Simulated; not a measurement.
# C2H4FNOSi: geometry optimisation

Program: an electronic-structure code. Level of theory: RKS PBE-D4/def2-SVP. These are calculated values, not measurements.

### 1 Starting geometry

10 atoms, charge 0, spin multiplicity 1.

Atoms are counted from 1 here; the program's logs count them from 0.

Bond lengths: F1–C2 1.372 Å, C2–N3 1.463 Å, C2–O6 1.399 Å, C2–H7 1.114 Å, N3–C4 1.286 Å, C4–Si5 1.909 Å, C4–H8 1.108 Å, Si5–O6 1.700 Å, Si5–H9 1.500 Å, Si5–H10 1.501 Å. Angles: F1–C2–N3 107.0°, F1–C2–O6 109.1°, F1–C2–H7 108.1°, N3–C2–O6 113.8°, N3–C2–H7 109.3°, O6–C2–H7 109.3°, C2–N3–C4 113.5°, N3–C4–Si5 110.6°, N3–C4–H8 118.3°, Si5–C4–H8 131.1°, C4–Si5–O6 89.5°, C4–Si5–H9 116.5°, C4–Si5–H10 115.1°, O6–Si5–H9 110.7°, O6–Si5–H10 113.6°, H9–Si5–H10 110.0°, C2–O6–Si5 112.3°.

As a file:

```xyz
10
charge 0, multiplicity 1
F    -2.25822    0.49356    0.47459
C    -1.05089   -0.03844    0.85239
N    -0.78512   -1.17070   -0.03578
C     0.26185   -1.01440   -0.76669
Si    1.09191    0.66540   -0.39945
O    -0.07331    0.96158    0.80189
H    -1.14693   -0.40634    1.89979
H     0.51998   -1.81138   -1.49205
H     2.46708    0.61629    0.19661
H     1.05664    1.65324   -1.52842
```

### 2 Relaxation

The input, input.yaml:

```yaml
crystal:
  periodic: [false, false, false]
  atoms:
    - { symbol: F, position_ang: [-2.258222, 0.493555, 0.474595] }
    - { symbol: C, position_ang: [-1.050889, -0.038438, 0.85239] }
    - { symbol: "N", position_ang: [-0.785123, -1.170701, -0.035783] }
    - { symbol: C, position_ang: [0.261851, -1.014396, -0.766688] }
    - { symbol: Si, position_ang: [1.091913, 0.665396, -0.399452] }
    - { symbol: O, position_ang: [-0.073306, 0.961577, 0.80189] }
    - { symbol: H, position_ang: [-1.146928, -0.406336, 1.899795] }
    - { symbol: H, position_ang: [0.519977, -1.811382, -1.492046] }
    - { symbol: H, position_ang: [2.467085, 0.616286, 0.196613] }
    - { symbol: H, position_ang: [1.056642, 1.653239, -1.528415] }
basis:
  gaussian: { orbitals: def2-SVP }
hamiltonian:
  xc: pbe
  dispersion: d4
output:
  forces: true
relax:
  f_tol: 0.003
  max_steps: 120
```

The run is started by

```
> dft run input.yaml --threads 1 --pin off --max-ram 2560MiB --backend cpu --events-out ev --progress --plain --runs-dir out
```

Q: Estimate wall time and peak memory on 1 thread of Arm Neoverse V1, shared host.

About 40 s, with a peak of 0.18 GiB.
